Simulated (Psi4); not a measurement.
# SCS(N)-MP2/def2-TZVP (core potential) run of ZrH4 (SMILES [H][Zr]([H])([H])[H]), part 2 of 2

Psi4 1.11. Earlier steps stand in the parts before.

### 3 The distorted shape, same level

File calc.dat:

```
memory 1600 MB

molecule mol {
  0 1
  Zr    -0.018294    -0.011232     0.010163
  H     -0.022258     0.030308     1.897578
  H      1.796430     0.005375    -0.662461
  H     -0.905790     1.585773    -0.636525
  H     -0.930206    -1.581042    -0.634627
  units angstrom
}

set reference rhf
set scf_type direct
set num_frozen_docc 0

energy('scs(n)-mp2/def2-TZVP')
print_variables()
```

Launch:

```bash
psi4 -i calc.dat -o calc.out -n 1
```

calc.out:

```text
Psi4 1.11 release

   => Loading Basis Set <=

    Name: DEF2-TZVP
    Role: ORBITAL
    Keyword: BASIS

    !!!  WARNING: ECP capability is in beta. Please check occupations closely.  !!!

         ---------------------------------------------------------
                                   SCF
                              RHF Reference
                        1 Threads,   1525 MiB Core
         ---------------------------------------------------------

  ==> Geometry <==

    Molecular point group: c1
    Full point group: C1

    Geometry (in Angstrom), charge = 0, multiplicity = 1:

       Center              X                  Y                   Z               Mass
    ------------   -----------------  -----------------  -----------------  -----------------
         ZR          -0.000121793881    -0.000915621337     0.000822763158    89.904697700000
         H           -0.004085793881     0.040624378663     1.888237763158     1.007825032230
         H            1.814602206119     0.015691378663    -0.671801236842     1.007825032230
         H           -0.887617793881     1.596089378663    -0.645865236842     1.007825032230
         H           -0.912033793881    -1.570725621337    -0.643967236842     1.007825032230

  Running in c1 symmetry.

  Rotational constants: A =      1.71700  B =      1.70239  C =      1.67464 [cm^-1]
  Rotational constants: A =  51474.43165  B =  51036.28622  C =  50204.44023 [MHz]
  Nuclear repulsion =   14.228889293121133

  Charge       = 0
  Multiplicity = 1
  Electrons    = 16
  Nalpha       = 8
  Nbeta        = 8

  ==> Algorithm <==

  SCF Algorithm Type is DIRECT.
  DIIS enabled.
  MOM disabled.
  Fractional occupation disabled.
  Guess Type is SAD.
  Energy threshold   = 1.00e-08
  Density threshold  = 1.00e-08
  Integral threshold = 1.00e-12

  ==> Primary Basis <==

  Basis Set: DEF2-TZVP
    Blend: DEF2-TZVP
    Number of shells: 30
    Number of basis functions: 64
    Number of Cartesian functions: 70
    Spherical Harmonics?: true
    Max angular momentum: 3

  Core potential: DEF2-TZVP
    Number of shells: 4
    Number of ECP primitives: 14
    Number of ECP core electrons: 28
    Max angular momentum: 3

   => Loading Basis Set <=

    Name: (DEF2-TZVP AUX)
    Role: JKFIT
    Keyword: DF_BASIS_SCF

  Starting with a DF guess...

  ==> Integral Setup <==

  DFHelper Memory: AOs need 0.012 GiB; user supplied 1.118 GiB.
  SCF_SUBTYPE=INCORE selected. In-core MEM_DF algorithm will be used.
  Using in-core AOs.

  ==> MemDFJK: Density-Fitted J/K Matrices <==

    J tasked:                   Yes
    K tasked:                   Yes
    wK tasked:                   No
    Memory [MiB]:              1144
    Algorithm:                 Core
    Schwarz Cutoff:           1E-12
    Mask sparsity (%):       0.0000
    Fitting Condition:        1E-10

   => Auxiliary Basis Set <=

  Basis Set: (DEF2-TZVP AUX)
    Blend: DEF2-UNIVERSAL-JKFIT
    Number of shells: 73
    Number of basis functions: 327
    Number of Cartesian functions: 464
    Spherical Harmonics?: true
    Max angular momentum: 6

  Minimum eigenvalue in the overlap matrix is 1.4674052553E-02.
  Reciprocal condition number of the overlap matrix is 3.2062207068E-03.
    Using symmetric orthogonalization.

  ==> Pre-Iterations <==

  SCF Guess: Superposition of Atomic Densities via on-the-fly atomic UHF (no occupation information).

   -------------------------
    Irrep   Nso     Nmo
   -------------------------
     A         64      64
   -------------------------
    Total      64      64
   -------------------------

  ==> Iterations <==

                           Total Energy        Delta E     RMS |[F,P]|

   @DF-RHF iter SAD:   -48.24972490037768   -4.82497e+01   0.00000e+00
   @DF-RHF iter   1:   -48.70879396209766   -4.59069e-01   3.79993e-03 ADIIS/DIIS
   @DF-RHF iter   2:   -48.76572806397683   -5.69341e-02   1.66347e-03 ADIIS/DIIS
   @DF-RHF iter   3:   -48.77223428035148   -6.50622e-03   3.62959e-04 ADIIS/DIIS
   @DF-RHF iter   4:   -48.77331487857790   -1.08060e-03   9.46771e-05 DIIS
   @DF-RHF iter   5:   -48.77342358898554   -1.08710e-04   2.78320e-05 DIIS
   @DF-RHF iter   6:   -48.77343577195052   -1.21830e-05   6.79741e-06 DIIS
   @DF-RHF iter   7:   -48.77343636733762   -5.95387e-07   2.67961e-06 DIIS
   @DF-RHF iter   8:   -48.77343644831917   -8.09816e-08   8.23145e-07 DIIS
   @DF-RHF iter   9:   -48.77343645662820   -8.30902e-09   2.20565e-07 DIIS
   @DF-RHF iter  10:   -48.77343645727448   -6.46281e-10   5.73855e-08 DIIS
   @DF-RHF iter  11:   -48.77343645732190   -4.74216e-11   1.24331e-08 DIIS
   @DF-RHF iter  12:   -48.77343645732408   -2.18137e-12   4.02644e-09 DIIS

  DF guess converged.

  ==> DirectJK: Integral-Direct J/K Matrices <==

    J tasked:                  Yes
    K tasked:                  Yes
    wK tasked:                  No
    Integrals threads:           1
    Screening Type:           CSAM
    Screening Cutoff:        1E-12
    Incremental Fock:           No

   @RHF iter  13:   -48.77340384495234   -4.87734e+01   6.11732e-06 DIIS
   @RHF iter  14:   -48.77340389435643   -4.94041e-08   7.15915e-07 DIIS
   @RHF iter  15:   -48.77340389535352   -9.97098e-10   7.60858e-08 DIIS
   @RHF iter  16:   -48.77340389536654   -1.30171e-11   1.77501e-08 DIIS
   @RHF iter  17:   -48.77340389536772   -1.17950e-12   3.49810e-09 DIIS
  Energy and wave function converged.

  ==> Post-Iterations <==

    Orbital Energies [Eh]
    ---------------------

    Doubly Occupied:

       1A     -2.622674     2A     -1.591991     3A     -1.591472
       4A     -1.591272     5A     -0.458478     6A     -0.433784
       7A     -0.428244     8A     -0.427443

    Virtual:

       9A      0.026268    10A      0.026997    11A      0.027632
      12A      0.040679    13A      0.041172    14A      0.087273
      15A      0.125596    16A      0.125873    17A      0.126633
      18A      0.214235    19A      0.215508    20A      0.216146
      21A      0.231016    22A      0.243412    23A      0.243916
      24A      0.327926    25A      0.332201    26A      0.334154
      27A      0.484948    28A      0.523142    29A      0.523649
      30A      0.524838    31A      0.967985    32A      0.968316
      33A      0.977012    34A      0.978333    35A      0.980571
      36A      0.984761    37A      0.987493    38A      0.988384
      39A      1.133659    40A      1.134795    41A      1.137766
      42A      1.167239    43A      1.190956    44A      1.193140
      45A      1.210013    46A      1.274719    47A      1.834884
      48A      1.840857    49A      1.841764    50A      1.861147
      51A      1.867427    52A      1.874832    53A      1.890213
      54A      1.895051    55A      2.350408    56A      2.362679
      57A      2.365572    58A      2.390194    59A      2.903711
      60A      3.021739    61A      3.023567    62A      3.038840
      63A     20.097120    64A     72.534803

    Final Occupation by Irrep:
              A
    DOCC [     8 ]
    NA   [     8 ]
    NB   [     8 ]

  @RHF Final Energy:   -48.77340389536772

   => Energetics <=

    Nuclear Repulsion Energy =             14.2288892931211333
    One-Electron Energy =                -107.7138694334003191
    Two-Electron Energy =                  44.7115762449114698
    Total Energy =                        -48.7734038953677214

Computation Completed

Properties will be evaluated at   0.000000,   0.000000,   0.000000 [a0]

Properties computed using the SCF density matrix

 Multipole Moments:

 ------------------------------------------------------------------------------------
     Multipole            Electronic (a.u.)      Nuclear  (a.u.)        Total (a.u.)
 ------------------------------------------------------------------------------------

 L = 1.  Multiply by 2.5417464519 to convert [e a0] to [Debye]
 Dipole X            :         -0.0275876            0.0177697           -0.0098179
 Dipole Y            :         -0.1990763            0.1335886           -0.0654877
 Dipole Z            :          0.2058302           -0.1200407            0.0857895
 Magnitude           :                                                    0.1083738

 ------------------------------------------------------------------------------------

	total time  =          2 seconds =       0.03 minutes
 MINTS: Wrapper to libmints.

   Calculation information:
      Number of threads:                 1
      Number of atoms:                   5
      Number of AO shells:              30
      Number of SO shells:              30
      Number of primitives:             44
      Number of atomic orbitals:        70
      Number of basis functions:        64

      Number of irreps:                  1
      Integral cutoff                 1.00e-12
      Number of functions per irrep: [  64 ]

 OEINTS: Overlap, kinetic, potential, dipole, and quadrupole integrals
         stored in file 35.

      Computing two-electron integrals...done
      Computed 1852459 non-zero two-electron integrals.
        Stored in file 33.

  Module OCC Options:
  ----------------------------------------------------------------------------
  ACTIVE                        => (empty)
  BASIS_RELATIVISTIC            => (empty)
  BENCH                         => (empty)
  CACHELEVEL                    => (empty)
  CCL_ENERGY                    => (empty)
  CC_MAXITER                    => (empty)
  CC_TYPE                       => (empty)
  CEPA_OS_SCALE                 => (empty)
  CEPA_SOS_SCALE                => (empty)
  CEPA_SS_SCALE                 => (empty)
  CEPA_TYPE                     => (empty)
  CI_TYPE                       => (empty)
  CUBEPROP_BASIS_FUNCTIONS      => (empty)
  CUBEPROP_FILEPATH             => (empty)
  CUBEPROP_ISOCONTOUR_THRESHOLD => (empty)
  CUBEPROP_ORBITALS             => (empty)
  CUBEPROP_TASKS                => (empty)
  CUBIC_BASIS_TOLERANCE         => (empty)
  CUBIC_BLOCK_MAX_POINTS        => (empty)
  CUBIC_GRID_OVERAGE            => (empty)
  CUBIC_GRID_SPACING            => (empty)
  CUTOFF                        => (empty)
  DDX                           => (empty)
  DEBUG                         => (empty)
  DERTYPE                       => (empty)
  DF_BASIS_CC                   => (empty)
  DIE_IF_NOT_CONVERGED          => (empty)
  DIIS_MAX_VECS                 => (empty)
  DIIS_MIN_VECS                 => (empty)
  DKH_ORDER                     => (empty)
  DOCC                          => (empty)
  DO_DIIS                       => (empty)
  DO_LEVEL_SHIFT                => (empty)
  DO_SCS                        => (empty)
  DO_SOS                        => (empty)
  E3_SCALE                      => (empty)
  EA_POLES                      => (empty)
  EKT_EA                        => (empty)
  EKT_IP                        => (empty)
  EP_EA_POLES                   => (empty)
  EP_IP_POLES                   => (empty)
  EP_MAXITER                    => (empty)
  EXTERNAL_POTENTIAL_SYMMETRY   => (empty)
  E_CONVERGENCE                 => 1e-06           !
  FREEZE_CORE                   => (empty)
  FREEZE_CORE_POLICY            => (empty)
  FROZEN_DOCC                   => (empty)
  FROZEN_UOCC                   => (empty)
  INTEGRAL_PACKAGE              => (empty)
  IP_POLES                      => (empty)
  LEVEL_SHIFT                   => (empty)
  LITERAL_CFOUR                 => (empty)
  LS_THC_BASIS_TOLERANCE        => (empty)
  LS_THC_DF                     => (empty)
  LS_THC_PRUNING_SCHEME         => (empty)
  LS_THC_RADIAL_POINTS          => (empty)
  LS_THC_SPHERICAL_POINTS       => (empty)
  LS_THC_S_EPSILON              => (empty)
  LS_THC_WEIGHTS_TOLERANCE      => (empty)
  MAT_NUM_COLUMN_PRINT          => (empty)
  MAX_MOGRAD_CONVERGENCE        => (empty)
  MAX_RADIAL_MOMENT             => (empty)
  MBIS_D_CONVERGENCE            => (empty)
  MBIS_MAXITER                  => (empty)
  MBIS_PRUNING_SCHEME           => (empty)
  MBIS_RADIAL_POINTS            => (empty)
  MBIS_SPHERICAL_POINTS         => (empty)
  MOGRAD_DAMPING                => (empty)
  MOLDEN_WITH_VIRTUAL           => (empty)
  MO_MAXITER                    => (empty)
  MO_READ                       => (empty)
  MO_STEP_MAX                   => (empty)
  MO_WRITE                      => (empty)
  MP2_OS_SCALE                  => (empty)
  MP2_SOS_SCALE                 => (empty)
  MP2_SOS_SCALE2                => (empty)
  MP2_SS_SCALE                  => (empty)
  MP2_TYPE                      => (empty)
  MP_TYPE                       => (empty)
  NAT_ORBS                      => (empty)
  NUM_FROZEN_DOCC               => 0               !
  NUM_FROZEN_UOCC               => (empty)
  NUM_GPUS                      => (empty)
  OCC_ORBS_PRINT                => (empty)
  OEPROP                        => (empty)
  OPT_METHOD                    => (empty)
  ORBITAL_OPTIMIZER_PACKAGE     => (empty)
  ORB_OPT                       => FALSE           !
  ORB_RESP_SOLVER               => (empty)
  ORTH_TYPE                     => (empty)
  OS_SCALE                      => (empty)
  PARENT_SYMMETRY               => (empty)
  PCG_BETA_TYPE                 => (empty)
  PCG_CONVERGENCE               => (empty)
  PCG_MAXITER                   => (empty)
  PCM                           => (empty)
  PE                            => (empty)
  PRINT                         => (empty)
  PRINT_NOONS                   => (empty)
  PROPERTIES                    => (empty)
  PROPERTIES_ORIGIN             => (empty)
  PUREAM                        => (empty)
  QC_MODULE                     => (empty)
  RAS1                          => (empty)
  RAS2                          => (empty)
  RAS3                          => (empty)
  RAS4                          => (empty)
  RELATIVISTIC                  => (empty)
  RELAXED                       => (empty)
  REMP_A                        => (empty)
  RESTRICTED_DOCC               => (empty)
  RESTRICTED_UOCC               => (empty)
  RMS_MOGRAD_CONVERGENCE        => (empty)
  R_CONVERGENCE                 => (empty)
  SCF_TYPE                      => DIRECT          !
  SCREENING                     => (empty)
  SCS_TYPE                      => (empty)
  SOCC                          => (empty)
  SOS_TYPE                      => (empty)
  SPIN_SCALE_TYPE               => SCSN            !
  SS_SCALE                      => (empty)
  SYMMETRIZE                    => (empty)
  TPDM_ABCD_TYPE                => (empty)
  WFN                           => (empty)
  WFN_TYPE                      => OMP2            !
  WRITER_FILE_LABEL             => (empty)
  ZORA_BASIS_TOLERANCE          => (empty)
  ZORA_NR_DEBUG                 => (empty)
  ZORA_PRUNING_SCHEME           => (empty)
  ZORA_RADIAL_POINTS            => (empty)
  ZORA_SPHERICAL_POINTS         => (empty)

 ==============================================================================
 ==============================================================================
 ==============================================================================

                             MP2

 ==============================================================================
 ==============================================================================
 ==============================================================================

	MO spaces per irreps...

	IRREP   FC    OCC   VIR  FV
	==============================
	   A     0     8    56    0
	==============================

	Memory is   1600 MB
	Cost of iabc is      8 MB
	Cost of abcd is     72 MB
	Switching to the incore algorithm for iabc..
	Switching to the incore algorithm for abcd..

	Computing MP2 energy using SCF MOs (Canonical MP2)...
	==============================================================================
	Nuclear Repulsion Energy (a.u.)    :    14.22888929312113
	SCF Energy (a.u.)                  :   -48.77340389536772
	REF Energy (a.u.)                  :   -48.77340389536772
	Alpha-Alpha Contribution (a.u.)    :    -0.03431898465979
	Alpha-Beta Contribution (a.u.)     :    -0.23079533289719
	Beta-Beta Contribution (a.u.)      :    -0.03431898465979
	Scaled_SS Correlation Energy (a.u.):    -0.02287932310653
	Scaled_OS Correlation Energy (a.u.):    -0.27695439947663
	SCS-MP2 Total Energy (a.u.)        :   -49.07323761795087
	SOS-MP2 Total Energy (a.u.)        :   -49.05035829484435
	SCSN-MP2 Total Energy (a.u.)       :   -48.89420672137020
	SCS-MP2-VDW Total Energy (a.u.)    :   -49.10314090613591
	SOS-PI-MP2 Total Energy (a.u.)     :   -49.09651736142379
	MP2 Correlation Energy (a.u.)      :    -0.29943330221678
	MP2 Total Energy (a.u.)            :   -49.07283719758450
	==============================================================================

	total time  =          0 seconds =       0.00 minutes

  Variable Map:
  ----------------------------------------------------------------------------
  "CURRENT CORRELATION ENERGY"           =>      -0.120802826002
  "CURRENT ENERGY"                       =>     -48.894206721370
  "CURRENT REFERENCE ENERGY"             =>     -48.773403895368
  "DD SOLVATION ENERGY"                  =>       0.000000000000
  "HF KINETIC ENERGY"                    =>      16.989212416399
  "HF POTENTIAL ENERGY"                  =>     -65.762616311766
  "HF TOTAL ENERGY"                      =>     -48.773403895368
  "HF VIRIAL RATIO"                      =>       3.870845493008
  "MP2 CORRELATION ENERGY"               =>      -0.299433302217
  "MP2 DOUBLES ENERGY"                   =>      -0.299433302217
  "MP2 OPPOSITE-SPIN CORRELATION ENERGY" =>      -0.230795332897
  "MP2 SAME-SPIN CORRELATION ENERGY"     =>      -0.068637969320
  "MP2 SINGLES ENERGY"                   =>       0.000000000000
  "MP2 TOTAL ENERGY"                     =>     -49.072837197584
  "NUCLEAR REPULSION ENERGY"             =>      14.228889293121
  "ONE-ELECTRON ENERGY"                  =>    -107.713869433400
  "PCM POLARIZATION ENERGY"              =>       0.000000000000
  "PE ENERGY"                            =>       0.000000000000
  "SCF ITERATION ENERGY"                 =>     -48.773403895368
  "SCF ITERATIONS"                       =>      17.000000000000
  "SCF TOTAL ENERGY"                     =>     -48.773403895368
  "SCS(N)-MP2 CORRELATION ENERGY"        =>      -0.120802826002
  "SCS(N)-MP2 TOTAL ENERGY"              =>     -48.894206721370
  "SCS-MP2 CORRELATION ENERGY"           =>      -0.299833722583
  "SCS-MP2 TOTAL ENERGY"                 =>     -49.073237617951
  "SCS-MP2-VDW CORRELATION ENERGY"       =>      -0.329737010768
  "SCS-MP2-VDW TOTAL ENERGY"             =>     -49.103140906136
  "SOS-MP2 CORRELATION ENERGY"           =>      -0.276954399477
  "SOS-MP2 TOTAL ENERGY"                 =>     -49.050358294844
  "SOS-PI-MP2 CORRELATION ENERGY"        =>      -0.323113466056
  "SOS-PI-MP2 TOTAL ENERGY"              =>     -49.096517361424
  "TWO-ELECTRON ENERGY"                  =>      44.711576244911

  Array Variable Map:
  ----------------------------------------------------------------------------
  "CURRENT DIPOLE"                       =>      -0.009817901956 ... 0.085789509432 1 by 3
  "SCF DIPOLE"                           =>      -0.009817901956 ... 0.085789509432 1 by 3
  "SCF TOTAL ENERGIES"                   =>     -48.773403844952 ... -48.773403895368 1 by 5

    Psi4 run time: 0:00:01.73
```

It took 2.5 s on 1 thread of Intel Xeon 6975P-C (Granite Rapids), shared host; peak memory 0.26 GiB.

### 4 Results

What follows sums up all 2 parts.

At SCS(N)-MP2/def2-TZVP (core potential):

```
                                              quantity         value
                             first shape: total energy  -48.89500 Eh
      first shape: HOMO energy (Hartree–Fock orbitals)     -11.71 eV
      first shape: LUMO energy (Hartree–Fock orbitals)       0.74 eV
    first shape: HOMO–LUMO gap (Hartree–Fock orbitals)      12.45 eV
                       first shape: correlation energy    -120.9 mEh
                         distorted shape: total energy  -48.89421 Eh
  distorted shape: HOMO energy (Hartree–Fock orbitals)     -11.63 eV
  distorted shape: LUMO energy (Hartree–Fock orbitals)       0.71 eV
distorted shape: HOMO–LUMO gap (Hartree–Fock orbitals)      12.35 eV
                   distorted shape: correlation energy    -120.8 mEh
                energy change with the atoms displaced      0.022 eV
```

**Reading.** With the atoms displaced the energy rises by 0.02 eV (0.5 kcal/mol). The first shape isn't relaxed at this level, so the change isn't measured from a minimum.
